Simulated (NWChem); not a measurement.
Species: C3H5F; SMILES C=C(C)F

Program: NWChem. Structure relaxed at the PBE-D3(BJ)/def2-SVP level. B3LYP is NWChem's, with the RPA form of VWN correlation. Total energies compare along this basis series because the functional is fixed.

```json
[
 {"level": "B3LYP/cc-pVDZ", "basis functions": "81", "energy (Ha)": "-217.1572", "highest occupied level (eV)": "-6.84", "orbital gap (eV)": "7.29", "dipole (D)": "1.44"},
 {"level": "B3LYP/aug-cc-pVDZ", "basis functions": "137", "energy (Ha)": "-217.1765", "highest occupied level (eV)": "-7.09", "orbital gap (eV)": "6.77", "dipole (D)": "1.61"},
 {"level": "B3LYP/cc-pVTZ", "basis functions": "190", "energy (Ha)": "-217.2354", "highest occupied level (eV)": "-7.03", "orbital gap (eV)": "7.20", "dipole (D)": "1.53"}
]
```
